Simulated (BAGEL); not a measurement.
**B3LYP/cc-pVDZ (density fitting with cc-pvqz-jkfit) run of CBr3F (tribromofluoromethane)**

Aim: the energy change on altering one bond length of CBr3F (tribromofluoromethane) at B3LYP/cc-pVDZ (density fitting with cc-pvqz-jkfit), from 2 runs. 

Program for the calculation: BAGEL 1.2.2.

**1. The molecule**

CBr3F: 5 atoms, total charge 0, spin state singlet. As SMILES, `FC(Br)(Br)Br`. The coordinates come from a PBE0-D4/def2-TZVP relaxation.

Bond lengths: F1–C2 1.330 Å, C2–Br3 1.932 Å, C2–Br4 1.932 Å, C2–Br5 1.932 Å. Angles: F1–C2–Br3 108.4°, F1–C2–Br4 108.4°, F1–C2–Br5 108.4°, Br3–C2–Br4 110.5°, Br3–C2–Br5 110.5°, Br4–C2–Br5 110.5°.

**2. A single-point energy at B3LYP/cc-pVDZ (density fitting with cc-pvqz-jkfit)**

File input.json:

```json
{ "bagel": [

{
  "title": "molecule",
  "basis": "cc-pvdz.json",
  "df_basis": "cc-pvqz-jkfit",
  "angstrom": true,
  "geometry": [
    { "atom": "F", "xyz": [       1.197260,      -0.778210,       0.079790 ] },
    { "atom": "C", "xyz": [       0.083530,      -0.054410,       0.005480 ] },
    { "atom": "Br", "xyz": [      -0.973230,      -0.396430,       1.586760 ] },
    { "atom": "Br", "xyz": [      -0.882570,      -0.582910,      -1.582330 ] },
    { "atom": "Br", "xyz": [       0.575000,       1.811970,      -0.089700 ] }
  ]
},

{
  "title": "ks",
  "xc_func": "b3lyp"
},

{
  "title": "print",
  "file": "orbitals.molden",
  "orbitals": true
}

]}
```

The basis set cc-pVDZ is read from a file made from the Basis Set Exchange's data (not shown).

Started as:

```console
$ BAGEL_NUM_THREADS=1 BAGEL input.json > input.out
```

What it wrote:

```text
* using 1 threads per process

  ===============================================================
  ===============================================================

  *** Geometry ***

  { "atom" : "F", "xyz" : [      2.262494,     -1.470604,      0.150781 ] },
  { "atom" : "C", "xyz" : [      0.157849,     -0.102820,      0.010356 ] },
  { "atom" : "Br", "xyz" : [     -1.839138,     -0.749144,      2.998542 ] },
  { "atom" : "Br", "xyz" : [     -1.667816,     -1.101540,     -2.990170 ] },
  { "atom" : "Br", "xyz" : [      1.086593,      3.424127,     -0.169508 ] },

  Number of auxiliary basis functions:      866

  Since a DF basis is specified, we compute 2- and 3-index integrals:
    o Being stored without compression. Storage requirement is 0.082 GB

  Number of basis functions:      109
  Number of electrons      :      120

    * METHOD: MOLECULE                             1.09

  *** Kohn-Sham DFT ***

    * Removing 9667 points whose weight is below 1.00e-10
    * Grid points: 64863

  === Nuclear Repulsion ===
   993.6752539894

       - DIIS with orbital gradients will be used.

  === KS iteration (b3lyp / cc-pvdz.json) ===
      0      -7819.11746012          0.10334857           0.98
      1      -7723.64075148          0.26722146           0.97
      2      -7818.25937071          0.09154337           0.98
      3      -7799.97843402          0.16791322           0.97
      4      -7832.55648977          0.11946368           0.96
      5      -7851.18984236          0.07765588           0.96
      6      -7853.32366847          0.06479506           0.98
      7      -7855.44064118          0.05413155           0.97
      8      -7843.94083105          0.09725493           0.97
      9      -7860.01185717          0.01943431           0.97
     10      -7859.96979100          0.02040678           0.97
     11      -7860.37741681          0.00278972           0.96
     12      -7860.38082700          0.00185850           0.96
     13      -7860.38600508          0.00027105           0.97
     14      -7860.38614636          0.00007399           0.97
     15      -7860.38615627          0.00003420           0.94
     16      -7860.38615837          0.00000472           0.94
     17      -7860.38615841          0.00000080           0.95
     18      -7860.38615841          0.00000023           0.95
     19      -7860.38615841          0.00000011           0.95
     20      -7860.38615841          0.00000003           0.95
     21      -7860.38615841          0.00000001           0.95
     22      -7860.38615841          0.00000001           0.95
    * SCF iteration converged.

    * Permanent dipole moment:
           (    0.129761,    -0.084076,     0.008817) a.u.

    * METHOD: KS                                  22.58

    * METHOD: PRINT                                0.03

  ===============================================================
```

It took 24 s on 1 thread of Arm Neoverse V1, shared host; peak memory 0.55 GiB.

**3. The distorted shape, same level**

File calc.json:

```json
{ "bagel" : [

{
  "title" : "molecule",
  "basis" : "cc-pvdz.json",
  "df_basis" : "cc-pvqz-jkfit",
  "angstrom" : true,
  "geometry" : [
    { "atom" : "F", "xyz" : [       1.970116,      -0.355423,       1.349998 ] },
    { "atom" : "C", "xyz" : [       0.856386,       0.368377,       1.275688 ] },
    { "atom" : "Br", "xyz" : [      -0.200374,       0.026357,       2.856968 ] },
    { "atom" : "Br", "xyz" : [      -0.882570,      -0.582910,      -1.582330 ] },
    { "atom" : "Br", "xyz" : [       1.347856,       2.234757,       1.180508 ] }
  ]
},

{ "title" : "ks", "xc_func" : "b3lyp" },

{ "title" : "print", "file" : "orbitals.molden", "orbitals" : true }

]}
```

The basis set cc-pVDZ is read from a file made from the Basis Set Exchange's data (not shown).

Started as:

```console
$ BAGEL_NUM_THREADS=1 BAGEL calc.json > calc.out
```

What it wrote:

```text
* using 1 threads per process

  ===============================================================
  ===============================================================

  *** Geometry ***

  { "atom" : "F", "xyz" : [      3.722980,     -0.671652,      2.551126 ] },
  { "atom" : "C", "xyz" : [      1.618335,      0.696132,      2.410701 ] },
  { "atom" : "Br", "xyz" : [     -0.378652,      0.049808,      5.398887 ] },
  { "atom" : "Br", "xyz" : [     -1.667816,     -1.101540,     -2.990170 ] },
  { "atom" : "Br", "xyz" : [      2.547079,      4.223079,      2.230837 ] },

  Number of auxiliary basis functions:      866

  Since a DF basis is specified, we compute 2- and 3-index integrals:
    o Being stored without compression. Storage requirement is 0.082 GB

  Number of basis functions:      109
  Number of electrons      :      120

    * METHOD: MOLECULE                             1.11

  *** Kohn-Sham DFT ***

    * Removing 8292 points whose weight is below 1.00e-10
    * Grid points: 66238

  === Nuclear Repulsion ===
   824.1718793609

       - DIIS with orbital gradients will be used.

  === KS iteration (b3lyp / cc-pvdz.json) ===
      0      -7829.24326561          0.08177796           1.05
      1      -7806.84252907          0.20098765           1.01
      2      -7821.02912121          0.07963135           1.03
      3      -7793.54526028          0.14776216           1.01
      4      -7838.37139246          0.09867658           1.03
      5      -7851.48974528          0.06091399           1.01
      6      -7845.44384096          0.06721747           1.02
      7      -7857.59470274          0.03685773           1.03
      8      -7847.14976538          0.09255131           1.02
      9      -7859.39530864          0.01910625           1.02
[... 24 lines of this table left out ...]
     34      -7860.28763261          0.00000005           1.03
     35      -7860.28763261          0.00000002           1.02
     36      -7860.28763261          0.00000002           1.02
     37      -7860.28763261          0.00000001           1.02
    * SCF iteration converged.

    * Permanent dipole moment:
           (   -0.686720,    -0.750270,    -1.622391) a.u.

    * METHOD: KS                                  39.70

    * METHOD: PRINT                                0.03

  ===============================================================
```

It took 41 s on 1 thread of Arm Neoverse V1, shared host; peak memory 0.56 GiB.

**4. Results**

At B3LYP/cc-pVDZ (density fitting with cc-pvqz-jkfit):

```
                                                          quantity           value
                                         first shape: total energy  -7860.38616 Eh
                                        first shape: dipole moment          0.39 D
                                          first shape: HOMO energy        -7.85 eV
                                          first shape: LUMO energy        -2.25 eV
                                        first shape: HOMO–LUMO gap         5.60 eV
                                     distorted shape: total energy  -7860.28763 Eh
                                    distorted shape: dipole moment          4.87 D
                                      distorted shape: HOMO energy        -7.07 eV
                                      distorted shape: LUMO energy        -5.79 eV
                                    distorted shape: HOMO–LUMO gap         1.28 eV
energy change with the C2–Br4 bond stretched from 1.932 to 3.478 Å        2.681 eV
```

What this shows: One bond (distorted shape) is far stretched, which a spin-restricted single reference describes badly; a broken-symmetry solution may lie lower. With the C2–Br4 bond stretched from 1.932 to 3.478 Å the energy rises by 2.68 eV (259 kJ/mol). The first shape isn't relaxed at this level, so the change isn't measured from a minimum. A restricted reference can't describe the breaking bond well at this length.
